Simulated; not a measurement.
# Sc4H: a trial structure relaxed, part 2 of 3

The task: take a trial cell of Sc4H to zero force and stress.

DFT PBE, scalar-relativistic, plane waves, PAW. The steps go on from the part before.

## (4) Full relaxation

The end of the coarse run is made exact in the group found at a tolerance of 0.06 Å and reduced to its primitive cell.

Input file input.yaml:

```yaml
crystal:
  lattice:
    - [-2.9402313085, 2.9402313085, 2.9402313085]
    - [2.9402313085, -2.9402313085, 2.9402313085]
    - [2.9402313085, 2.9402313085, -2.9402313085]
  atoms:
    - { symbol: Sc, position: [0.5, 0.5, 0.5] }
    - { symbol: Sc, position: [0.0, 0.0, 0.5] }
    - { symbol: Sc, position: [0.0, 0.5, 0.0] }
    - { symbol: Sc, position: [0.5, 0.0, 0.0] }
    - { symbol: H, position: [0.0, 0.0, 0.0] }
basis:
  ecutwfc: 420
kpoints:
  mp_grid: { grid: [10, 10, 10] }
hamiltonian:
  xc: pbe
scf:
  occupations: { method: gaussian, width: 0.1 }
output:
  forces: true
  stress: true
  eigenvalues: true
relax:
  adjacent_minimum: "off"
  f_tol: 0.01
  max_steps: 80
  cell: { stress_tol: 0.05 }
```

Launch:

```console
> dft run input.yaml --threads 1 --pin off --max-ram 2048MiB --backend cpu --events-out ev --progress --plain --runs-dir out
```

What it wrote:

```text
Warning: RAYON_NUM_THREADS=1 ignored (pool sized by the plan → 1); use --threads N
Engine: dft, x86_64-unknown-linux-gnu
Pseudopotentials: kind: paw
Pseudopotential: Sc, paw, valence charge 11, recommended cutoff 420 eV (normal), Sc.paw
Pseudopotential: H, paw, valence charge 1, recommended cutoff 420 eV (normal), H.paw
Functional definition: PBE
  parameter kappa = 0.804
  parameter beta = 0.06672455060314922
  exchange = pbe_x(kappa = kappa, mu = beta*pi^2/3)
  correlation = pbe_c(beta = beta)
Crystal: 5 atoms, lattice volume = 101.673 Å³
Basis set: ecut = 420 eV, 1985 PW (Γ), exchange–correlation on 72×72×72 points (8 copies of the dense FFT grid, shifted against one another)
Bands: 28, of which v1, the nominal top of the filled ones, is band 23 counted from 1 (22 counted from 0)
Symmetry: 48 space group operations
Space group: Im-3m (ITA 229), of the structure as read, at distance tolerance 4.7e-5 Å
k-points: 47 of 1000
Non-local potential: Sc, projectors of the file, l = 0: 3, l = 1: 2, l = 2: 3, l = 3: 1
Non-local potential: H, projectors of the file, l = 0: 2, l = 1: 1
PAW form: soft (Blöchl's): semilocal exchange-correlation on the pseudo side does not see the compensation charge
PAW one-centre angular grid: Sc, 590 points (default); XC on 64 Gauss nodes
PAW one-centre angular grid: H, 110 points (default); XC on 64 Gauss nodes
Initial density: superposition of atomic densities (neutral atoms: chi_scale 0, normalization atom), corrected by the library's trained network
Initial wavefunctions: pseudopotential atomic-orbital guess
Functional: x = pbe(κ = 0.804, μ = 0.2195149727645171), c = pbe(β = 0.06672455060314922)
SCF iter   1: F=—  HF=-8556.430387 eV  |F-HF|=—  |Δ(HF+E_count)|=         —  Δρ=5.46e-3  dr2=3.84e-2  ethr=1.77e-3  ⟨swp⟩=4.3  Hψ=10936  notcnv=0
automatic band count: the SCF goes on with 33 bands, as 28 were too few: the levels above may hold too much charge
preconditioner: auto → Kerker (q_TF=auto, 2.382 Å⁻¹)  [metal: Δε(μ)=0.004 eV  Ē_g=3.229 eV  σ=0.100 eV  W_gap=0.02  n_scr=18 (ndim 8)  ℏωp=13.3 eV  f_vac=0.000  D(μ)=12.15/eV (n_scr^D=176)]
SCF iter   2: F=—  HF=-8556.424311 eV  |F-HF|=—  |Δ(HF+E_count)|=   6.08e-3  Δρ=3.11e-3  dr2=1.35e-2  ethr=8.54e-5  ⟨swp⟩=1.3  Hψ=1950  notcnv=0
SCF iter   3: F=—  HF=-8556.421319 eV  |F-HF|=—  |Δ(HF+E_count)|=   2.99e-3  Δρ=5.64e-4  dr2=4.57e-4  ethr=2.99e-5  ⟨swp⟩=2.0  Hψ=1759  notcnv=0
SCF iter   4: F=—  HF=-8556.421285 eV  |F-HF|=—  |Δ(HF+E_count)|=   3.40e-5  Δρ=1.31e-4  dr2=1.57e-5  ethr=1.02e-6  ⟨swp⟩=2.0  Hψ=1716  notcnv=0
SCF iter   5: F=—  HF=-8556.421266 eV  |F-HF|=—  |Δ(HF+E_count)|=   1.89e-5  Δρ=2.82e-5  dr2=8.41e-7  ethr=3.49e-8  ⟨swp⟩=2.2  Hψ=1910  notcnv=0
SCF iter   6: F=-8556.421266 eV  HF=-8556.421266 eV  |F-HF|=1.18e-8  |Δ(HF+E_count)|=   8.82e-8  Δρ=5.65e-6  dr2=2.76e-8  ethr=2.22e-10  ⟨swp⟩=8.1  Hψ=5989  notcnv=0
SCF 1 converged in 6 iterations: F = -8556.421266 eV  dr2 = 2.76e-8
relax step   1: F+E_penalty+E_count = -8556.42126616 eV  Δ(F+E_penalty+E_count) = +0.000e0 eV  max|allowed force component| = 1.365e-29 eV/Å  Δτ_max = 0.0000 Å  P = +0.276 GPa  Ω = 101.673 Å³  (6 SCF iters, dr2 threshold 1.00e-7 eV, accepted)
Crystal: 5 atoms, lattice volume = 102.577 Å³
Bands: 33, of which v1, the nominal top of the filled ones, is band 23 counted from 1 (22 counted from 0)
Initial density: handed on by an earlier stage of this run
Initial wavefunctions: those handed on with the density
iter 1 solved again at ethr=7.79e-8 eV; its pass at ethr=3.10e-3 eV (dr2=3.51e-5 eV) is discarded
SCF iter   1: F=—  HF=-8556.421573 eV  |F-HF|=—  |Δ(HF+E_count)|=         —  Δρ=1.58e-4  dr2=1.75e-5  ethr=7.79e-8  ⟨swp⟩=2.0  Hψ=7419  notcnv=0
preconditioner: auto → Kerker (q_TF=auto, 2.378 Å⁻¹)  [metal: Δε(μ)=0.007 eV  Ē_g=3.259 eV  σ=0.100 eV  W_gap=0.04  n_scr=18 (ndim 8)  ℏωp=13.2 eV  f_vac=0.000  D(μ)=12.25/eV (n_scr^D=176)]
SCF iter   2: F=—  HF=-8556.421562 eV  |F-HF|=—  |Δ(HF+E_count)|=   1.10e-5  Δρ=9.69e-5  dr2=7.29e-6  ethr=3.90e-8  ⟨swp⟩=1.4  Hψ=1571  notcnv=0
iter 3 did not close the SCF: its close was put off for the readings that it lacked (scf_convergence_deferred on its scf_iter line)
SCF iter   3: F=-8556.421564 eV  HF=-8556.421564 eV  |F-HF|=4.00e-8  |Δ(HF+E_count)|=   2.16e-6  Δρ=1.24e-5  dr2=1.50e-7  ethr=1.62e-8  ⟨swp⟩=2.0  Hψ=1868  notcnv=0
iter 4 did not close the SCF: its close was put off for the readings that it lacked (scf_convergence_deferred on its scf_iter line)
SCF iter   4: F=-8556.421564 eV  HF=-8556.421564 eV  |F-HF|=4.00e-11  |Δ(HF+E_count)|=   8.08e-8  Δρ=2.14e-6  dr2=5.55e-9  ethr=3.34e-10  ⟨swp⟩=2.0  Hψ=1901  notcnv=0
iter 5 did not close the SCF: its close was put off for the readings that it lacked (scf_convergence_deferred on its scf_iter line)
SCF iter   5: F=-8556.421564 eV  HF=-8556.421564 eV  |F-HF|=1.76e-10  |Δ(HF+E_count)|=   1.30e-9  Δρ=6.71e-7  dr2=6.72e-10  ethr=1.23e-11  ⟨swp⟩=3.0  Hψ=2592  notcnv=0
SCF iter   6: F=-8556.421564 eV  HF=-8556.421564 eV  |F-HF|=5.46e-12  |Δ(HF+E_count)|=  1.46e-11  Δρ=1.75e-7  dr2=2.55e-11  ethr=1.49e-12  ⟨swp⟩=1.0  Hψ=3611  notcnv=0
SCF 2 converged in 6 iterations: F = -8556.421564 eV  dr2 = 2.55e-11
relax step   2: F+E_penalty+E_count = -8556.42156414 eV  Δ(F+E_penalty+E_count) = -2.980e-4 eV  max|allowed force component| = 1.493e-29 eV/Å  Δτ_max = 0.0000 Å  P = -0.089 GPa  Ω = 102.577 Å³  energy of the carried Pulay correction = -2.232e-4 eV  (6 SCF iters, dr2 threshold 1.91e-7 eV, accepted)
Crystal: 5 atoms, lattice volume = 102.355 Å³
iter 1 solved again at ethr=4.42e-9 eV; its pass at ethr=3.10e-3 eV (dr2=1.99e-6 eV) is discarded
SCF iter   1: F=—  HF=-8556.421698 eV  |F-HF|=—  |Δ(HF+E_count)|=         —  Δρ=3.80e-5  dr2=1.01e-6  ethr=4.42e-9  ⟨swp⟩=2.0  Hψ=7194  notcnv=0
preconditioner: auto → Kerker (q_TF=auto, 2.379 Å⁻¹)  [metal: Δε(μ)=0.007 eV  Ē_g=3.264 eV  σ=0.100 eV  W_gap=0.04  n_scr=18 (ndim 8)  ℏωp=13.2 eV  f_vac=0.000  D(μ)=12.21/eV (n_scr^D=176)]
SCF iter   2: F=—  HF=-8556.421681 eV  |F-HF|=—  |Δ(HF+E_count)|=   1.69e-5  Δρ=2.33e-5  dr2=4.23e-7  ethr=2.25e-9  ⟨swp⟩=1.4  Hψ=1572  notcnv=0
iter 3 did not close the SCF: its close was put off for the readings that it lacked (scf_convergence_deferred on its scf_iter line)
SCF iter   3: F=-8556.421681 eV  HF=-8556.421681 eV  |F-HF|=2.22e-9  |Δ(HF+E_count)|=   1.19e-7  Δρ=2.93e-6  dr2=8.28e-9  ethr=9.40e-10  ⟨swp⟩=2.0  Hψ=1868  notcnv=0
iter 4 did not close the SCF: its close was put off for the readings that it lacked (scf_convergence_deferred on its scf_iter line)
SCF iter   4: F=-8556.421681 eV  HF=-8556.421681 eV  |F-HF|=9.09e-12  |Δ(HF+E_count)|=   4.50e-9  Δρ=5.23e-7  dr2=3.32e-10  ethr=1.84e-11  ⟨swp⟩=2.0  Hψ=1902  notcnv=0
iter 5 did not close the SCF: its close was put off for the readings that it lacked (scf_convergence_deferred on its scf_iter line)
SCF iter   5: F=-8556.421681 eV  HF=-8556.421681 eV  |F-HF|=1.09e-11  |Δ(HF+E_count)|=  7.64e-11  Δρ=1.59e-7  dr2=3.78e-11  ethr=1.00e-12  ⟨swp⟩=3.0  Hψ=2492  notcnv=0
SCF iter   6: F=-8556.421681 eV  HF=-8556.421681 eV  |F-HF|=3.64e-12  |Δ(HF+E_count)|=  1.82e-12  Δρ=4.15e-8  dr2=1.41e-12  ethr=1.00e-12  ⟨swp⟩=1.0  Hψ=3290  notcnv=0
SCF 3 converged in 6 iterations: F = -8556.421681 eV  dr2 = 1.41e-12
relax step   3: F+E_penalty+E_count = -8556.42168111 eV  Δ(F+E_penalty+E_count) = -1.170e-4 eV  max|allowed force component| = 1.261e-29 eV/Å  Δτ_max = 0.0000 Å  P = -0.001 GPa  Ω = 102.355 Å³  energy of the carried Pulay correction = -1.685e-4 eV  (6 SCF iters, dr2 threshold 1.99e-8 eV, accepted)
Initial wavefunctions: pseudopotential atomic-orbital guess (no wavefunctions were taken with the density)
iter 1 solved again at ethr=2.43e-8 eV; its pass at ethr=3.10e-3 eV (dr2=1.09e-5 eV) is discarded
SCF iter   1: F=—  HF=-8556.421880 eV  |F-HF|=—  |Δ(HF+E_count)|=         —  Δρ=1.23e-5  dr2=1.96e-8  ethr=2.43e-8  ⟨swp⟩=2.9  Hψ=9025  notcnv=0
SCF iter   2: F=—  HF=-8556.421863 eV  |F-HF|=—  |Δ(HF+E_count)|=   1.65e-5  Δρ=6.54e-6  dr2=5.44e-9  ethr=4.35e-11  ⟨swp⟩=2.1  Hψ=2488  notcnv=0
iter 3 did not close the SCF: its close was put off for the readings that it lacked (scf_convergence_deferred on its scf_iter line)
SCF iter   3: F=-8556.421863 eV  HF=-8556.421863 eV  |F-HF|=4.18e-11  |Δ(HF+E_count)|=   1.55e-8  Δρ=4.03e-7  dr2=4.17e-11  ethr=1.21e-11  ⟨swp⟩=3.0  Hψ=2738  notcnv=0
iter 4 did not close the SCF: its close was put off for the readings that it lacked (scf_convergence_deferred on its scf_iter line)
SCF iter   4: F=-8556.421863 eV  HF=-8556.421863 eV  |F-HF|=1.82e-12  |Δ(HF+E_count)|=  5.46e-11  Δρ=4.18e-8  dr2=6.35e-13  ethr=1.00e-12  ⟨swp⟩=1.0  Hψ=1551  notcnv=0
iter 5 did not close the SCF: its close was put off for the readings that it lacked (scf_convergence_deferred on its scf_iter line)
SCF iter   5: F=-8556.421863 eV  HF=-8556.421863 eV  |F-HF|=1.82e-12  |Δ(HF+E_count)|=  3.64e-12  Δρ=1.39e-8  dr2=1.27e-13  ethr=1.00e-12  ⟨swp⟩=1.0  Hψ=1551  notcnv=0
iter 6 did not close the SCF: its close was put off for the readings that it lacked (scf_convergence_deferred on its scf_iter line)
SCF iter   6: F=-8556.421863 eV  HF=-8556.421863 eV  |F-HF|=0.00e0  |Δ(HF+E_count)|=  1.82e-12  Δρ=3.82e-9  dr2=9.76e-15  ethr=1.00e-12  ⟨swp⟩=1.0  Hψ=1551  notcnv=0
SCF iter   7: F=-8556.421863 eV  HF=-8556.421863 eV  |F-HF|=1.82e-12  |Δ(HF+E_count)|=  1.82e-12  Δρ=6.81e-10  dr2=5.04e-16  ethr=1.00e-12  ⟨swp⟩=1.1  Hψ=3342  notcnv=0
SCF 4 converged in 7 iterations: F = -8556.421863 eV  dr2 = 5.04e-16
relax step   4: F+E_penalty+E_count = -8556.42186338 eV  Δ(F+E_penalty+E_count) = -1.823e-4 eV  max|allowed force component| = 1.376e-29 eV/Å  Δτ_max = 0.0000 Å  P = -0.000 GPa  Ω = 102.355 Å³  stress off target by 3.89e-4 GPa  SCF on the basis re-selected at this cell (its energy is not comparable with the rows above)  (7 SCF iters)
basis re-selected at this cell: Δ(F+E_penalty+E_count) = -1.823e-4 eV, ΔP = +0.000 GPa vs the last step (what re-selecting the basis moved, of the pressure what is left beyond the Pulay correction that the steps carried, after the strain that the cell walked since its last selection, with what the two solves' SCF thresholds leave and, on support functions, any second-order correction that the steps lacked; it is no measure of the basis error at this ecutwfc). This SCF's stress stands 3.89e-4 GPa from its target on what of the cell is left free (relax.cell.stress_tol is 5.00e-2 GPa) and its largest allowed force component is 1.38e-29 eV/Å (relax.f_tol is 1.00e-2 eV/Å): within both
SCF converged after 7 iterations
Free energy (F): -8556.421863 eV
Harris-Foulkes:  -8556.421863 eV  (|F-HF|=1.82e-12)
Internal energy: -8556.360824 eV  (E = F + TS)
E sigma→0 (E₀):  -8556.391344 eV
Entropy (-TS):   -0.061039 eV (-12.208 meV/atom)
Fermi energy:    9.202173 eV
--- Per-component energies (eV) ---
  E_band       = -682.527062
  E_kinetic    = 1058.615925
  E_local      = -3520.787111  (includes V_loc(G=0)·N_el)
  E_nonlocal   = 342.231736
  E_hartree    = 1216.961114
  E_xc         = -424.952700
  E_vxc        = -526.530558  (∫ρ·V_xc dr)
  E_paw        = -3825.643206  (= ΣΔE_a)
  E_vpaw       = -469.978334  (= ΣTr[D̂ρ^β])
  E_aug_tail   = -0.000949  (compensation charges beyond the density's cutoff)
  E_ewald      = -3402.785634
  E_smearing   = -0.061039  (= −TS)
  E_closure    = -0.000000  (closes the sum)
  Σ components = -8556.421863   (vs F -8556.421863, Δ=0.00e0)
--- Forces (eV/Å), atoms counted from 1 ---
  atom   1  Sc     0.00000000    -0.00000000     0.00000000
  atom   2  Sc     0.00000000    -0.00000000    -0.00000000
  atom   3  Sc     0.00000000     0.00000000     0.00000000
  atom   4  Sc     0.00000000     0.00000000    -0.00000000
  atom   5  H     -0.00000000     0.00000000    -0.00000000
  max |Σ_I F_I| component: 6.76e-29 eV/Å
--- Stress (GPa, compression-positive) ---
       -0.000389      -0.000000      -0.000000
        0.000000      -0.000389      -0.000000
       -0.000000       0.000000      -0.000389
  P = ⅓ Tr σ = -0.0004 GPa (-0.004 kbar)
--- Band table (eV; the first three rows and the last of 47) ---
  k-point 0: bands = ["-40.4018", "-40.2677", "-40.2677", "-40.2677", "-19.2516", "-19.2516", "-19.2516", "-19.2235", "-19.2235", "-19.2235", "-18.7618", "-18.7618", "-18.7618", "-18.6894", "-18.6561", "-18.6561", "2.5335", "5.7877", "7.4159", "7.4159", "8.6713", "8.6713", "9.4135", "9.4135", "9.4135", "11.7982", "11.7982", "11.7982", "11.8557", "11.8557", "11.8557", "12.3362", "12.3362"]
  k-point 1: bands = ["-40.3984", "-40.2710", "-40.2678", "-40.2678", "-19.2479", "-19.2472", "-19.2374", "-19.2179", "-19.2168", "-19.2094", "-18.7756", "-18.7738", "-18.7594", "-18.7001", "-18.6698", "-18.6614", "2.6108", "5.8420", "7.4656", "7.4664", "8.7077", "8.7257", "9.3346", "9.4404", "9.4569", "11.4207", "11.4238", "11.5126", "11.5780", "11.8408", "11.8572", "12.2304", "12.2507"]
  k-point 2: bands = ["-40.3888", "-40.2804", "-40.2680", "-40.2680", "-19.2434", "-19.2424", "-19.1962", "-19.1951", "-19.1896", "-19.1687", "-18.8150", "-18.8084", "-18.7525", "-18.7363", "-18.7095", "-18.6719", "2.8284", "5.9882", "7.5788", "7.6074", "8.8100", "8.8878", "9.1343", "9.4885", "9.5679", "10.8294", "10.9495", "10.9813", "11.1463", "11.7092", "11.7871", "11.8744", "11.9361"]
  k-point 46: bands = ["-40.3334", "-40.3334", "-40.3334", "-40.2044", "-19.3511", "-19.3025", "-19.3025", "-19.1655", "-19.1655", "-19.1655", "-18.7240", "-18.7240", "-18.7240", "-18.7020", "-18.7020", "-18.7020", "4.4268", "7.3514", "7.3514", "7.3514", "8.6196", "8.6196", "8.6196", "8.6748", "8.6748", "9.3002", "9.3002", "9.3002", "11.3862", "11.3862", "11.3862", "11.4944", "11.4944"]
--- Relaxed structure (3 steps of the walk, 3 accepted, 1 SCFs on fresh bases) ---
  F+E_penalty+E_count = -8556.42186338 eV   max|allowed force component| = 1.376e-29 eV/Å   (the final SCF, on the basis selected at the relaxed cell)
  cell:  # Å, volume = 102.3547 Å³
    - [-2.9467901771407807, 2.9467901771407807, 2.9467901771407807]
    - [2.9467901771407807, -2.9467901771407807, 2.9467901771407807]
    - [2.9467901771407807, 2.9467901771407807, -2.9467901771407807]
  atoms:
    - { symbol: Sc, position: [0.5, 0.5, 0.5] }
    - { symbol: Sc, position: [0.0, 0.0, 0.5] }
    - { symbol: Sc, position: [0.0, 0.5, 0.0] }
    - { symbol: Sc, position: [0.5, 0.0, 0.0] }
    - { symbol: H, position: [-3.92333686951984e-37, -2.4051760807960154e-36, -2.8486837268988833e-36] }
```

Wall time 35 s (1 thread of Intel Xeon Platinum 8375C at 2.90GHz (Ice Lake), shared host); peak memory 0.48 GiB.

Step by step:

```
step  E - E(step 1) (eV/cell)  largest force component (eV/Å)  pressure (GPa)  volume (Å³)
   1                   0.0000                          0.0000            0.28       101.67
   2                  -0.0003                          0.0000           -0.09       102.58
   3                  -0.0004                          0.0000            0.00       102.35
   4                  -0.0006                          0.0000            0.00       102.35
```

Step 1 is the start. Step 4 repeats the geometry before it on a plane-wave basis chosen anew for that cell, so its energy need not be comparable with the rows above.

Lengths and angles in the start's conventional setting:

|  | before | after | change |
| --- | --- | --- | --- |
| a (Å) | 5.880 | 5.894 | +0.2 % |
| b (Å) | 5.880 | 5.894 | +0.2 % |
| c (Å) | 5.880 | 5.894 | +0.2 % |
| volume (Å³/atom) | 20.33 | 20.47 | +0.7 % |
| shortest distance (Å) | 2.546 | 2.552 | +0.2 % |
| space group (0.01 Å) | Im-3m | Im-3m | same |

The run keeps the 48 symmetry operations of the start, so it could not have lowered the symmetry.

[end of part 2 of 3]
